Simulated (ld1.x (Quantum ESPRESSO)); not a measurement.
**Pseudopotential generation for F: PAW, PBE**

Aim: build the potential from the settings below, then test how well it stands in for the atom: other configurations, scattering, ghost states and the plane-wave cutoff that it needs.

The numbers are computed with ld1.x (Quantum ESPRESSO) 7.5 (PBE, scalar-relativistic, spin-unpolarised reference atom).

### 1 Settings

The settings as typed:

```
element                 : fluorine (F, Z = 9)
type                    : PAW
frozen core             : [He]
valence charge          : 7
reference configuration : 2s2 2p5
partial waves           : 2s (bound): rcut 0.55, rcutus 0.75 bohr; 2s channel at -0.15 Ry: rcut 0.55, rcutus 0.75 bohr; 2p (bound): rcut 1.40, rcutus 1.55 bohr; 2p channel at -0.1 Ry: rcut 1.40, rcutus 1.55 bohr; 3d channel at 0.4 Ry: rcut 1.25, rcutus 1.40 bohr; 3d channel at 1.45 Ry: rcut 1.25, rcutus 1.40 bohr
local potential         : all-electron potential smoothed inside 0.65 bohr (lloc = -1)
core correction         : Bessel-smoothed model core inside 0.70 bohr
augmentation charge     : BESSEL, radius 0.45 bohr
```

An earlier all-electron run gives the scale for the radii.

All-electron outer shells of the reference configuration (PBE, scalar-relativistic, ld1.x):

| shell | level (eV) | outermost node (bohr) | outermost maximum (bohr) |
| --- | --- | --- | --- |
| 1s | -663.37 | – | 0.11 |
| 2s | -29.90 | 0.24 | 0.76 |
| 2p | -11.11 | – | 0.71 |

### 2 Generating the potential

The input, F.in:

```
 &input
   title='F', zed=9., rel=1, dft='PBE', iswitch=3,
   config='[He] 2s2 2p5 3d-2',
   nld=3, rlderiv=1.70, eminld=-4.0, emaxld=5.0, deld=0.02
 /
 &inputp
   pseudotype=3, lpaw=.true., tm=.true., lloc=-1, rcloc=0.65,
   nlcc=.true., new_core_ps=.true., rcore=0.70,
   which_augfun='BESSEL', rmatch_augfun=0.45,
   file_pseudopw='F.UPF', file_wfcaegen='ae.wfc', file_wfcncgen='nc.wfc', file_beta='beta', file_chi='chi', file_wfcusgen='us.wfc'
 /
6
2S  1  0   2.00   0.00  0.55  0.75  0.0
2S  1  0   0.00  -0.15  0.55  0.75  0.0
2P  2  1   5.00   0.00  1.40  1.55  0.0
2P  2  1   0.00  -0.10  1.40  1.55  0.0
3D  3  2  -2.00   0.40  1.25  1.40  0.0
3D  3  2  -2.00   1.45  1.25  1.40  0.0
 &test
   configts(1)='2s2 2p5'
 /
```

Run with:

```bash
ld1.x < F.in > F.out
```

The output, F.out (without the banner and most projector matrices):

```text
     Program LD1 v.7.5
     --------------------------- All-electron run ----------------------------

     F
     scalar relativistic calculation

     atomic number is  9.00
     dft =PBE   lsd =0 sic =0 latt =0  beta=0.20 tr2=1.0E-14
     Exchange-correlation= PBE
                           (   1   4   3   4   0   0   0)
     mesh =1105 r(mesh) =  99.76081 a.u. xmin = -7.00 dx = 0.01250
     1 Ry =  13.60569312 eV, c = 137.03599908

     n l     nl                  e(Ry)          e(Ha)          e(eV)
     1 0     1S 1( 2.00)       -48.7570       -24.3785      -663.3734
     2 0     2S 1( 2.00)        -2.1976        -1.0988       -29.8996
     2 1     2P 1( 5.00)        -0.8167        -0.4083       -11.1117

     final scf error:  6.3E-15 reached in  26 iterations

     Etot =    -199.489330 Ry,     -99.744665 Ha,   -2714.190600 eV

     Ekin =     199.322998 Ry,      99.661499 Ha,    2711.927538 eV
     Encl =    -477.724055 Ry,    -238.862027 Ha,   -6499.766885 eV
     Eh   =      99.339620 Ry,      49.669810 Ha,    1351.584389 eV
     Exc  =     -20.427893 Ry,     -10.213946 Ha,    -277.935642 eV

     normalization and overlap integrals

     s(1S/1S) =  1.000000  <r> =   0.1763  <r2> =    0.0420  r(max) =   0.1139
     s(2S/2S) =  1.000000  <r> =   1.0034  <r2> =    1.2282  r(max) =   0.7617
     s(2P/2P) =  1.000000  <r> =   1.1050  <r2> =    1.6384  r(max) =   0.7066

     ------------------------ End of All-electron run ------------------------

     --------------------- Generating PAW atomic setup --------------------

      Generating local potential from pseudized AE potential:
      Matching radius rcloc =   0.6500

      Local pseudo, rcloc= 0.656 Estimated cut-off energy=    55.98 Ry

      Computing core charge for nlcc:

       r > 0.71 : true rho core
      Core charge pseudized with two Bessel functions
      Integrated core pseudo-charge :   0.10
      Wfc-us  2S rcutus= 0.743  Estimated cut-off energy=    79.97 Ry
      Wfc-us  2S rcutus= 0.743  Estimated cut-off energy=    83.51 Ry
      Wfc-us  2P rcutus= 1.534  Estimated cut-off energy=    33.88 Ry
      Wfc-us  2P rcutus= 1.534  Estimated cut-off energy=    41.35 Ry
      Wfc-us  3D rcutus= 1.388  Estimated cut-off energy=    52.82 Ry
      Wfc-us  3D rcutus= 1.388  Estimated cut-off energy=    53.79 Ry

     Required augmentation: BESSEL   radius:    0.450000
     Suggested rho cutoff for augmentation: 489.04 Ry

     Estimated PAW energy =  -59.076606 Ryd

     The PAW screened D coefficients
     3.00371     2.78079     0.00000     0.00000     0.00000     0.00000
     2.78079     2.57495     0.00000     0.00000     0.00000     0.00000
     0.00000     0.00000    -0.75167    -0.39701     0.00000     0.00000
     0.00000     0.00000    -0.39701    -0.20220     0.00000     0.00000
     0.00000     0.00000     0.00000     0.00000    -0.00419    -0.00508
     0.00000     0.00000     0.00000     0.00000    -0.00508    -0.00516

     The PAW descreened D coefficients (US)
     1.94730     1.76617     0.00000     0.00000     0.00000     0.00000
     1.76617     1.60162     0.00000     0.00000     0.00000     0.00000
     0.00000     0.00000     9.61788     6.08802     0.00000     0.00000
     0.00000     0.00000     6.08802     3.85823     0.00000     0.00000
     0.00000     0.00000     0.00000     0.00000    -0.03623    -0.02129
     0.00000     0.00000     0.00000     0.00000    -0.02129    -0.00321

     ------------------- End of pseudopotential generation -------------------

     [... the all-electron block is printed once more ...]


     Computing logarithmic derivative in   1.70582
     Computing logarithmic derivative in   1.70582
     Computing the partial wave expansion
     R is outside the sphere for l=    0 j= 0.00
     R is outside the sphere for l=    0 j= 0.00
     R is outside the sphere for l=    1 j= 0.00
     R is outside the sphere for l=    1 j= 0.00
     R is outside the sphere for l=    2 j= 0.00
     R is outside the sphere for l=    2 j= 0.00

     ---------------------- Testing the pseudopotential ----------------------

     F
     scalar relativistic calculation

     atomic number is  9.00   valence charge is  7.00
     dft = SLA  PW   PBX  PBC   lsd =0 sic =0 latt =0  beta=0.20 tr2=1.0E-14
     mesh =1105 r(mesh) =  99.76081 xmin = -7.00 dx = 0.01250

     n l     nl             e AE (Ry)        e PS (Ry)    De AE-PS (Ry)
     1 0     2S   1( 2.00)       -2.19758       -2.19764        0.00006
     2 1     2P   1( 5.00)       -0.81670       -0.81670        0.00000

     eps = 1.1E-15  iter =  4

     Etot =    -199.489330 Ry,     -99.744665 Ha,   -2714.190600 eV
     Etotps =   -59.076710 Ry,     -29.538355 Ha,    -803.779593 eV

     Ekin =      50.391586 Ry,      25.195793 Ha,     685.612450 eV
     Encl =    -131.495739 Ry,     -65.747869 Ha,   -1789.090669 eV
     Ehrt =      42.455330 Ry,      21.227665 Ha,     577.634192 eV
     Ecxc =     -20.427887 Ry,     -10.213944 Ha,    -277.935566 eV
     (Ecc =      -0.099318 Ry,      -0.049659 Ha,      -1.351295 eV)

     ---------------------- End of pseudopotential test ----------------------
```

It took 2.5 s on 1 thread of Neoverse-V1, shared host. This counts the later configuration tests of the new file too.

Partial waves on a coarse radial grid (AE all-electron, PS pseudo):

```tsv
r (bohr)	2p AE	2p PS	2s AE	2s PS
0.078	0.0925	0.0129	-0.4468	0.1558
0.155	0.2670	0.0501	-0.3354	0.3068
0.232	0.4462	0.1089	-0.0468	0.4524
0.310	0.6017	0.1861	0.2656	0.5909
0.388	0.7226	0.2756	0.5344	0.7167
0.465	0.8085	0.3698	0.7384	0.8246
0.542	0.8646	0.4638	0.8810	0.9124
0.620	0.8956	0.5526	0.9706	0.9774
0.698	0.9059	0.6300	1.0153	1.0156
0.775	0.9007	0.6913	1.0254	1.0254
0.852	0.8842	0.7355	1.0109	1.0109
0.930	0.8591	0.7618	0.9781	0.9781
1.008	0.8283	0.7704	0.9333	0.9333
1.085	0.7944	0.7636	0.8817	0.8817
1.162	0.7583	0.7445	0.8260	0.8260
1.240	0.7207	0.7160	0.7679	0.7679
1.318	0.6829	0.6819	0.7100	0.7100
1.395	0.6459	0.6459	0.6541	0.6541
1.472	0.6097	0.6098	0.6004	0.6004
1.550	0.5742	0.5742	0.5488	0.5488
1.628	0.5401	0.5401	0.5002	0.5002
1.705	0.5078	0.5078	0.4555	0.4555
1.782	0.4769	0.4769	0.4140	0.4140
1.860	0.4473	0.4473	0.3752	0.3752
1.938	0.4192	0.4192	0.3395	0.3395
2.015	0.3930	0.3930	0.3072	0.3072
```

### 3 Transferability test

The input, F.test.in:

```
 &input
   title='F', zed=9., rel=1, dft='PBE', iswitch=2,
   config='[He] 2s2 2p5 3d-2'
 /
 &test
   file_pseudo='F.UPF', nconf=8,
   configts(1)='2s2 2p5',
   configts(2)='2s2 2p4',
   configts(3)='2s2 2p3',
   configts(4)='2s2 2p2',
   configts(5)='2s1 2p6',
   configts(6)='2s2 2p1',
   configts(7)='2s1 2p5',
   configts(8)='2s2 2p4.5'
 /
```

Run with:

```bash
ld1.x < F.test.in > F.test.out
```

F.test.out, the pseudopotential blocks:

```text
     ---------------------- Testing the pseudopotential ----------------------

     F
     scalar relativistic calculation

     atomic number is  9.00   valence charge is  7.00
     dft =SLA  PW   PBX  PBC   lsd =0 sic =0 latt =0  beta=0.20 tr2=1.0E-14
     mesh =1105 r(mesh) =  99.76081 xmin = -7.00 dx = 0.01250

     n l     nl             e AE (Ry)        e PS (Ry)    De AE-PS (Ry)
     1 0     2S   1( 2.00)       -2.19758       -2.19764        0.00006
     2 1     2P   1( 5.00)       -0.81670       -0.81670        0.00000

     eps = 1.1E-15  iter =  4

     Etot =    -199.489330 Ry,     -99.744665 Ha,   -2714.190600 eV
     Etotps =   -59.076710 Ry,     -29.538355 Ha,    -803.779593 eV

     Ekin =      50.391586 Ry,      25.195793 Ha,     685.612450 eV
     Encl =    -131.495739 Ry,     -65.747869 Ha,   -1789.090669 eV
     Ehrt =      42.455330 Ry,      21.227665 Ha,     577.634192 eV
     Ecxc =     -20.427887 Ry,     -10.213944 Ha,    -277.935566 eV
     (Ecc =      -0.099318 Ry,      -0.049659 Ha,      -1.351295 eV)

     ---------------------- End of pseudopotential test ----------------------

     ---------------------- Testing the pseudopotential ----------------------

     F
     [...]
     n l     nl             e AE (Ry)        e PS (Ry)    De AE-PS (Ry)
     1 0     2S   1( 2.00)       -3.48292       -3.48371        0.00079
     2 1     2P   1( 4.00)       -2.08065       -2.07997       -0.00068

     eps = 2.3E-15  iter =  9

     Etot =    -198.064175 Ry,     -99.032088 Ha,   -2694.800384 eV
     Etotps =   -57.651768 Ry,     -28.825884 Ha,    -784.392264 eV
     dEtot_ae =       1.425155 Ry
     dEtot_ps =       1.424942 Ry,   Delta E=       0.000212 Ry

     [...]
     ---------------------- End of pseudopotential test ----------------------

     ---------------------- Testing the pseudopotential ----------------------

     F
     [...]
     n l     nl             e AE (Ry)        e PS (Ry)    De AE-PS (Ry)
     1 0     2S   1( 2.00)       -4.99731       -4.99963        0.00231
     2 1     2P   1( 3.00)       -3.60167       -3.60035       -0.00132

     eps = 2.3E-15  iter = 10

     Etot =    -195.242940 Ry,     -97.621470 Ha,   -2656.415526 eV
     Etotps =   -54.831417 Ry,     -27.415708 Ha,    -746.019430 eV
     dEtot_ae =       4.246390 Ry
     dEtot_ps =       4.245294 Ry,   Delta E=       0.001096 Ry

     [...]
     ---------------------- End of pseudopotential test ----------------------

     ---------------------- Testing the pseudopotential ----------------------

     F
     [...]
     n l     nl             e AE (Ry)        e PS (Ry)    De AE-PS (Ry)
     1 0     2S   1( 2.00)       -6.70364       -6.70784        0.00420
     2 1     2P   1( 2.00)       -5.34782       -5.34559       -0.00222

     eps = 3.6E-16  iter = 12

     Etot =    -190.786158 Ry,     -95.393079 Ha,   -2595.777923 eV
     Etotps =   -50.376169 Ry,     -25.188084 Ha,    -685.402695 eV
     dEtot_ae =       8.703171 Ry
     dEtot_ps =       8.700541 Ry,   Delta E=       0.002630 Ry

     [...]
     ---------------------- End of pseudopotential test ----------------------

     ---------------------- Testing the pseudopotential ----------------------

     F
     [...]
     n l     nl             e AE (Ry)        e PS (Ry)    De AE-PS (Ry)
     1 0     2S   1( 1.00)       -2.23280       -2.23217       -0.00064
     2 1     2P   1( 6.00)       -0.84819       -0.84900        0.00081

     eps = 4.6E-15  iter = 13

     Etot =    -198.106554 Ry,     -99.053277 Ha,   -2695.376983 eV
     Etotps =   -57.694699 Ry,     -28.847350 Ha,    -784.976371 eV
     dEtot_ae =       1.382775 Ry
     dEtot_ps =       1.382011 Ry,   Delta E=       0.000764 Ry

     [...]
     ---------------------- End of pseudopotential test ----------------------

     ---------------------- Testing the pseudopotential ----------------------

     F
     [...]
     n l     nl             e AE (Ry)        e PS (Ry)    De AE-PS (Ry)
     1 0     2S   1( 2.00)       -8.57765       -8.58234        0.00469
     2 1     2P   1( 1.00)       -7.29740       -7.29418       -0.00322

     eps = 3.3E-16  iter =102

     Etot =    -184.479831 Ry,     -92.239915 Ha,   -2509.975963 eV
     Etotps =   -44.072651 Ry,     -22.036325 Ha,    -599.638963 eV
     dEtot_ae =      15.009499 Ry
     dEtot_ps =      15.004060 Ry,   Delta E=       0.005439 Ry

     [...]
     ---------------------- End of pseudopotential test ----------------------

     ---------------------- Testing the pseudopotential ----------------------

     F
     [...]
     n l     nl             e AE (Ry)        e PS (Ry)    De AE-PS (Ry)
     1 0     2S   1( 1.00)       -3.49542       -3.49633        0.00090
     2 1     2P   1( 5.00)       -2.08974       -2.09090        0.00116

     eps = 1.1E-15  iter =  9

     Etot =    -196.660171 Ry,     -98.330085 Ha,   -2675.697932 eV
     Etotps =   -56.247215 Ry,     -28.123608 Ha,    -765.282348 eV
     dEtot_ae =       2.829159 Ry
     dEtot_ps =       2.829495 Ry,   Delta E=      -0.000336 Ry

     [...]
     ---------------------- End of pseudopotential test ----------------------

     ---------------------- Testing the pseudopotential ----------------------

     F
     [...]
     n l     nl             e AE (Ry)        e PS (Ry)    De AE-PS (Ry)
     1 0     2S   1( 2.00)       -2.80814       -2.80849        0.00036
     2 1     2P   1( 4.50)       -1.41356       -1.41326       -0.00029

     eps = 3.1E-15  iter =  9

     Etot =    -198.934914 Ry,     -99.467457 Ha,   -2706.647396 eV
     Etotps =   -58.522320 Ry,     -29.261160 Ha,    -796.236723 eV
     dEtot_ae =       0.554415 Ry
     dEtot_ps =       0.554391 Ry,   Delta E=       0.000025 Ry

     [...]
     ---------------------- End of pseudopotential test ----------------------
```

Energies count from the reference configuration 2s2 2p5; the error is all-electron less pseudo. The frozen-core shift comes from a second all-electron run, not shown, with the core orbitals held at their reference shape; it is that run's ΔE less the relaxed one.

| valence configuration | charge | ΔE all-electron (eV) | error AE − PS (meV) | frozen-core shift (meV) |
| --- | --- | --- | --- | --- |
| 2s2 2p4 | +1 | 19.390 | +2.9 | +0.1 |
| 2s2 2p3 | +2 | 57.775 | +15 | +0.8 |
| 2s2 2p2 | +3 | 118.413 | +36 | +4.3 |
| 2s1 2p6 | 0 | 18.814 | +10 | +0.4 |
| 2s2 2p1 | +4 | 204.215 | +74 | +15 |
| 2s1 2p5 | +1 | 38.493 | -4.6 | +0.6 |
| 2s2 2p4.5 | +0.5 | 7.543 | +0.3 | 0.0 |

### 4 Scattering by logarithmic derivatives

Taken from the files of the generation run. The phase is arctan(r·u′/u) with u = r·R, unwrapped, with energies in Ry. A pole is an energy at which the radial function vanishes at the test radius. The pseudo phase is shifted by a multiple of π to meet the all-electron one at the reference energy. Levels narrower than the energy grid can be missing from the poles. Left out: d, where the overlap operator is not positive , so their phases aren't trusted. The last column is the largest difference on the grid between −1 and +1 Ry.

| channel | radius (bohr) | reference (Ry) | poles AE | poles PS | window around the reference with phases within 0.05 rad (Ry) | largest difference near zero (rad) |
| --- | --- | --- | --- | --- | --- | --- |
| s | 1.71 | -2.20 | -1.47 | -1.47 | the whole range | 0.000 |
| p | 1.71 | -0.82 | -0.03 | -0.03 | the whole range | 0.000 |

Phases (rad) along the scan:

```tsv
E (Ry)	s AE	s PS	p AE	p PS
-4.00	1.143	1.143	1.254	1.254
-3.52	1.034	1.034	1.225	1.225
-3.04	0.762	0.762	1.184	1.184
-2.56	-0.257	-0.257	1.123	1.123
-2.08	-1.260	-1.260	1.014	1.014
-1.60	-1.532	-1.532	0.758	0.758
-1.12	-1.647	-1.647	-0.133	-0.133
-0.64	-1.717	-1.717	-1.204	-1.204
-0.16	-1.770	-1.770	-1.524	-1.524
0.32	-1.819	-1.819	-1.660	-1.660
0.80	-1.868	-1.868	-1.745	-1.745
1.28	-1.923	-1.923	-1.815	-1.815
1.76	-1.990	-1.990	-1.883	-1.883
2.24	-2.078	-2.078	-1.962	-1.961
2.72	-2.202	-2.202	-2.062	-2.061
3.20	-2.389	-2.389	-2.205	-2.202
3.68	-2.683	-2.685	-2.430	-2.423
4.16	-3.115	-3.117	-2.800	-2.784
4.64	-3.582	-3.585	-3.316	-3.290
```

### 5 Cutoff and ghost test in a Bessel basis

A separate test, outside the generator: the pseudo-atom's Hamiltonian at the reference potential is diagonalised in spherical Bessel functions j_l(qr) that vanish at 20 bohr, with q² up to the cutoff.

No cutoffs are read. The overlap operator is not positive in d (lowest eigenvalue -6.318), so the test is not defined there. The ghost test is not conclusive.

### 6 What came out

```
                                                quantity                 value
                                                 cutoffs        not determined
                                            bound ghosts        not determined
                            largest test error (AE − PS)  +74 meV, for 2s2 2p1
largest phase difference near zero energy, channels read             0.000 rad
         lowest eigenvalue of the overlap (Bessel basis)            -6.318 (d)
```

**Reading.** The overlap operator is not positive definite in d, so a plane-wave run would break down once the basis is large enough. By total energies transferability is fair: the largest error is 74 meV on 204.2 eV, for 2s2 2p1. That test lies far up in energy; among those under 40 eV, nearer to bonding, the largest error is 10 meV. Freezing the core alone would shift it much less, so the error comes from the pseudisation. No cutoffs are read. Ghosts could not be judged. Near zero energy the phases of the channels with partial waves that could be evaluated agree within 0.001 rad.
